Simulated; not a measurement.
# MnPt: magnetic order and moments

Aim, for MnPt: find which magnetic order is lowest.

Program: an electronic-structure code. Level of theory: DFT PBE, scalar-relativistic, plane waves, PAW for the base; runs at other levels say so in their headings and inputs. These are calculated values, not measurements.

### Step 1. Starting point

Symmetry: R-3m, No. 166, trigonal system. Conventional cell: a = 2.860 Å, b = 2.860 Å, c = 12.845 Å, α = 90.00°, β = 90.00°, γ = 120.00°. Mn (site symmetry -3m) has 6 Pt at 2.70 Å and 6 Mn at 2.86 Å as nearest neighbours. Pt (site symmetry -3m) has 6 Mn at 2.70 Å and 6 Pt at 2.86 Å as nearest neighbours.

As a file:

```
CELL_PARAMETERS angstrom
1.79794 1.79794 3.82029
1.79794 3.82029 1.79794
3.82029 1.79794 1.79794
ATOMIC_POSITIONS crystal
Mn 0.00000 0.00000 0.00000
Pt 0.50000 0.50000 0.50000
```

This cell was relaxed beforehand with the same method: volume 15.17 Å³/atom, gap on the mesh none (metal), site moments up to 3.7 μB.

The structure is invented: a known structure type filled with these elements, not a reported compound.

### Step 2. Magnetic start with r2SCAN: no spin polarisation

The input, input.yaml:

```yaml
crystal:
  lattice:
    - [1.7979363521, 1.7979363521, 3.8202899192]
    - [1.7979363521, 3.8202899192, 1.7979363521]
    - [3.8202899192, 1.7979363521, 1.7979363521]
  atoms:
    - { symbol: Mn, position: [0.0, 0.0, 0.0] }
    - { symbol: Pt, position: [0.5, 0.5, 0.5] }
basis:
  ecutwfc: 500
kpoints:
  mp_grid: { grid: [18, 18, 18] }
hamiltonian:
  xc: r2scan
scf:
  occupations: { method: gaussian, width: 0.1 }
  lower_state_search: "off"
output:
  forces: true
  stress: true
  eigenvalues: true
  write_density: true
  write_potential: true
  elf: true
  volumetric_format: npy
```

Launch:

```console
> dft run input.yaml --threads 1 --pin off --max-ram 2560MiB --backend cpu --events-out ev --progress --plain --runs-dir out
```

The program printed:

```text
Warning: RAYON_NUM_THREADS=1 ignored (pool sized by the plan → 1); use --threads N
basis.fft_grid_basis auto: the FFT boxes are laid along the combinations [[1, -1, 0], [0, 1, 0], [0, -1, 1]] of the cell's own vectors, 2.860, 4.589 and 2.860 Å long. The dense box has 24×36×24 points. Along the cell's own vectors, as sized, it would have 36×36×36, 2.25 times as many. Of the 12 symmetry operations that the crystal satisfies within crystal.symmetry.tolerance (time reversal apart; of a slab, those that keep its plane) the dense box along the cell's own vectors carries 12, and the one as laid loses 8 of those. basis.fft_grid_basis: typed keeps the cell's own vectors: state it where this run's energies or levels are differenced outside the engine with another run's, or held beside a run that keeps those vectors. Those combinations have planes normal to reciprocal vector 3, as the cell's own vectors have. Each planar average written beside output.write_density, output.write_potential has a row for each plane of the box: 24. The volumetric files lie along those combinations, not along the cell's own vectors: a cube or XSF file states them, and fields.json those of NumPy files.
Engine: dft, x86_64-unknown-linux-gnu
Pseudopotentials: kind: paw
Pseudopotential: Mn, paw, valence charge 15, recommended cutoff 500 eV (meta_gga), Mn.paw
Pseudopotential: Pt, paw, valence charge 18, recommended cutoff 500 eV (meta_gga), Pt.paw
Functional definition: r2SCAN
  parameter k0 = 0.174
  parameter k1 = 0.065
  parameter a1 = 4.9479
  exchange = r2scan_x(k0 = k0, k1 = k1, a1 = a1)
  correlation = r2scan_c
Crystal: 2 atoms, lattice volume = 30.331 Å³
Basis set: ecut = 500 eV, 765 PW (Γ), FFT grids on a1−a2, a2, −a2+a3, exchange–correlation on 96×144×96 points (64 copies of the dense FFT grid, shifted against one another)
Bands: 21, of which v1, the nominal top of the filled ones, is band 17 counted from 1 (16 counted from 0)
Symmetry: 12 space group operations
Space group: R-3m (ITA 166), of the structure as read, at distance tolerance 3.1e-5 Å
k-points: 580 of 5832
Non-local potential: Mn, projectors of the file, l = 0: 3, l = 1: 2, l = 2: 3, l = 3: 1
Non-local potential: Pt, projectors of the file, l = 0: 3, l = 1: 2, l = 2: 2, l = 3: 1
PAW form: soft (Blöchl's): semilocal exchange-correlation on the pseudo side does not see the compensation charge
PAW frozen core: Mn, regenerated for the run's functional (the file was generated under x = pbe(κ = 0.804, μ = 0.2195149727645171), c = pbe(β = 0.06672455060314922))
PAW frozen core: Pt, regenerated for the run's functional (the file was generated under x = pbe(κ = 0.804, μ = 0.2195149727645171), c = pbe(β = 0.06672455060314922))
PAW one-centre angular grid: Mn, 590 points (default); XC on 160 Gauss nodes
PAW one-centre angular grid: Pt, 590 points (default); XC on 160 Gauss nodes
Initial density: superposition of atomic densities (neutral atoms: chi_scale 0, normalization atom), corrected by the library's trained network
Initial wavefunctions: pseudopotential atomic-orbital guess
Functional: x = r2scan, c = r2scan; τ floored in thin density (d = 2e-4 eV/Å³)
SCF iter   1: F=-16438.917412 eV  HF=-16439.544855 eV  |F-HF|=6.27e-1  |Δ(HF+E_count)|=         —  Δρ=4.02e-2  dr2=6.96e-1  dr2_τ=3.37e-2  ethr=1.77e-3  ⟨swp⟩=5.0  Hψ=48897  notcnv=0
preconditioner: auto → Kerker (q_TF=auto, 2.767 Å⁻¹)  [metal: Δε(μ)=0.004 eV  Ē_g=6.191 eV  σ=0.100 eV  W_gap=0.02  n_scr=14 (ndim 8)  ℏωp=27.8 eV  f_vac=0.000  D(μ)=3.37/eV (n_scr^D=42)]
SCF iter   2: F=-16437.508512 eV  HF=-16439.661436 eV  |F-HF|=2.15e0  |Δ(HF+E_count)|=   1.17e-1  Δρ=7.88e-2  dr2=2.29e0  dr2_τ=1.04e-1  ethr=1.77e-3  ⟨swp⟩=2.1  Hψ=23348  notcnv=0  defer=48  recentre
SCF iter   3: F=-16439.526716 eV  HF=-16439.540586 eV  |F-HF|=1.39e-2  |Δ(HF+E_count)|=   1.21e-1  Δρ=8.14e-3  dr2=1.96e-2  dr2_τ=5.09e-4  ethr=1.77e-3  ⟨swp⟩=2.0  Hψ=18816  notcnv=0  defer=48
SCF iter   4: F=-16439.529943 eV  HF=-16439.542050 eV  |F-HF|=1.21e-2  |Δ(HF+E_count)|=   1.46e-3  Δρ=7.83e-3  dr2=1.56e-2  dr2_τ=1.02e-3  ethr=5.93e-5  ⟨swp⟩=1.0  Hψ=18698  notcnv=0  defer=43
SCF iter   5: F=-16439.536848 eV  HF=-16439.542479 eV  |F-HF|=5.63e-3  |Δ(HF+E_count)|=   4.29e-4  Δρ=4.71e-3  dr2=6.49e-3  dr2_τ=1.01e-4  ethr=4.72e-5  ⟨swp⟩=1.0  Hψ=14453  notcnv=0  defer=43
SCF iter   6: F=-16439.541507 eV  HF=-16439.542388 eV  |F-HF|=8.81e-4  |Δ(HF+E_count)|=   9.07e-5  Δρ=1.49e-3  dr2=9.66e-4  dr2_τ=1.87e-5  ethr=1.97e-5  ⟨swp⟩=1.0  Hψ=14454  notcnv=0  defer=43
SCF iter   7: F=-16439.542286 eV  HF=-16439.542348 eV  |F-HF|=6.24e-5  |Δ(HF+E_count)|=   3.98e-5  Δρ=3.62e-4  dr2=7.26e-5  dr2_τ=9.04e-7  ethr=2.93e-6  ⟨swp⟩=1.0  Hψ=14453  notcnv=0  defer=43
SCF iter   8: F=-16439.542324 eV  HF=-16439.542353 eV  |F-HF|=2.90e-5  |Δ(HF+E_count)|=   5.14e-6  Δρ=2.44e-4  dr2=3.19e-5  dr2_τ=5.91e-7  ethr=2.20e-7  ⟨swp⟩=1.0  Hψ=12148  notcnv=0  defer=43
SCF iter   9: F=-16439.542343 eV  HF=-16439.542352 eV  |F-HF|=8.95e-6  |Δ(HF+E_count)|=   9.86e-7  Δρ=1.31e-4  dr2=9.78e-6  dr2_τ=2.76e-7  ethr=9.67e-8  ⟨swp⟩=1.0  Hψ=12133  notcnv=0  defer=43
SCF iter  10: F=-16439.542352 eV  HF=-16439.542352 eV  |F-HF|=2.69e-7  |Δ(HF+E_count)|=   4.46e-7  Δρ=2.45e-5  dr2=3.16e-7  dr2_τ=7.13e-9  ethr=2.96e-8  ⟨swp⟩=1.0  Hψ=12133  notcnv=0  defer=43
SCF iter  11: F=-16439.542352 eV  HF=-16439.542352 eV  |F-HF|=7.20e-8  |Δ(HF+E_count)|=   1.77e-8  Δρ=1.52e-5  dr2=8.04e-8  dr2_τ=1.55e-9  ethr=3.03e-10  ⟨swp⟩=8.3  Hψ=76647  notcnv=0
SCF 1 converged in 11 iterations: F = -16439.542352 eV  dr2 = 8.04e-8
SCF converged after 11 iterations
Free energy (F): -16439.542352 eV
Harris-Foulkes:  -16439.542352 eV  (|F-HF|=7.20e-8)
Internal energy: -16439.525290 eV  (E = F + TS)
E sigma→0 (E₀):  -16439.533821 eV
Entropy (-TS):   -0.017062 eV (-8.531 meV/atom)
Fermi energy:    18.189260 eV
--- Per-component energies (eV) ---
  E_band       = -441.561571
  E_kinetic    = 937.127885
  E_local      = -3424.041119  (includes V_loc(G=0)·N_el)
  E_nonlocal   = 441.955340
  E_hartree    = 1338.138001
  E_xc         = -357.962183
  E_vxc        = -496.561491  (∫ρ·V_xc dr)
  E_paw        = -10787.352935  (= ΣΔE_a)
  E_vpaw       = -608.922600  (= ΣTr[D̂ρ^β])
  E_aug_tail   = 0.000143  (compensation charges beyond the density's cutoff)
  E_vtau       = 32.596707  (kinetic-family band-sum trace: ∫τ·v_τ [+ j·A + Jᵃ·Aᵃ] dr)
  E_ewald      = -4586.875885
  E_core_change = -0.514538  (= ΣΔE_core)
  E_smearing   = -0.017062  (= −TS)
  E_closure    = 0.000000  (closes the sum)
  Σ components = -16439.542352   (vs F -16439.542352, Δ=0.00e0)
--- Forces (eV/Å), atoms counted from 1 ---
  atom   1  Mn     0.00000000    -0.00000000     0.00000000
  atom   2  Pt     0.00000000     0.00000000     0.00000000
  max |Σ_I F_I| component: 1.68e-29 eV/Å
--- Stress (GPa, compression-positive) ---
      -28.876633       5.767150       5.767150
        5.767150     -28.876633       5.767150
        5.767150       5.767150     -28.876633
  P = ⅓ Tr σ = -28.8766 GPa (-288.766 kbar)
--- Band table (eV; the first three rows and the last of 580) ---
  k-point 0: bands = ["-82.5809", "-64.0947", "-36.2617", "-35.9832", "-35.9832", "-31.6131", "-31.4333", "-31.4333", "9.0226", "12.3084", "14.4963", "14.4963", "15.6489", "15.6489", "16.9445", "18.0081", "18.0081", "18.8448", "19.1057", "19.1057", "25.5225"]
  k-point 1: bands = ["-82.5804", "-64.0942", "-36.2604", "-35.9916", "-35.9853", "-31.6129", "-31.4376", "-31.4344", "9.1294", "12.3745", "14.4453", "14.5679", "15.5351", "15.6534", "16.9669", "17.9659", "18.0309", "18.2941", "19.0813", "19.8175", "25.5384"]
  k-point 2: bands = ["-82.5790", "-64.0928", "-36.2567", "-36.0156", "-35.9913", "-31.6124", "-31.4498", "-31.4374", "9.4431", "12.5640", "14.3097", "14.7774", "15.2278", "15.6667", "17.0229", "17.7351", "17.9318", "18.0986", "19.0116", "20.7397", "25.6068"]
  k-point 579: bands = ["-82.5809", "-64.0949", "-36.2536", "-35.9830", "-35.9830", "-31.6260", "-31.4339", "-31.4339", "10.2722", "12.7996", "14.3392", "14.6911", "14.6911", "16.3294", "16.3294", "16.9206", "17.5229", "17.5229", "18.3056", "18.3056", "32.3811"]
```

Run time: 23 s. Hardware: 1 thread of AMD EPYC 9R45 (Zen 5), shared host; peak memory 0.77 GiB.

The maps below are laid out on this run's own conventional cell (a, b, c = 2.860, 2.860, 12.845 Å).

Density in a lattice plane of the grid's cell (edges 2.86 and 12.85 Å, at 0.000 of the third edge), which holds Mn and Pt.

Ten even steps from ' ' (0.13 e/Å³) to '@' (28.36 e/Å³):
```
..          
            
            
            
            
            
            
            
..          
==::      ::
..          
            
            
            
            
            
            
            
..          
@@--      --
```
Columns run along the first of these edges and rows up along the second, over one cell in 6 and 20 even steps from the bottom left corner. Atoms in the plane (fractional): Mn at (0.00, 0.00), Pt at (0.00, 0.50).

ELF in the same plane.

Ten even steps from ' ' (0.13) to '@' (0.90):
```
==..  ::  ..
....::::::..
....::==::..
  ..::::::..
  ..::::::..
::..      ..
--..  ..  ..
::::..  ..::
++==::..::==
****::..::**
++==::..::==
::::..  ..::
--..  ..  ..
::..      ..
  ..::::::..
  ..::::::..
....::==::..
....::::::..
==..  ::  ..
@@**  ::  **
```
Columns run along the first of these edges and rows up along the second, over one cell in 6 and 20 even steps from the bottom left corner. Atoms in the plane (fractional): Mn at (0.00, 0.00), Pt at (0.00, 0.50).

Both are smooth fields of the valence electrons: close to the nuclei they are not physical.

This run gives -8219.7669 eV/atom at zero smearing, pressure -28.88 GPa and no gap on the mesh.

(Part 1 of 3 ends here.)
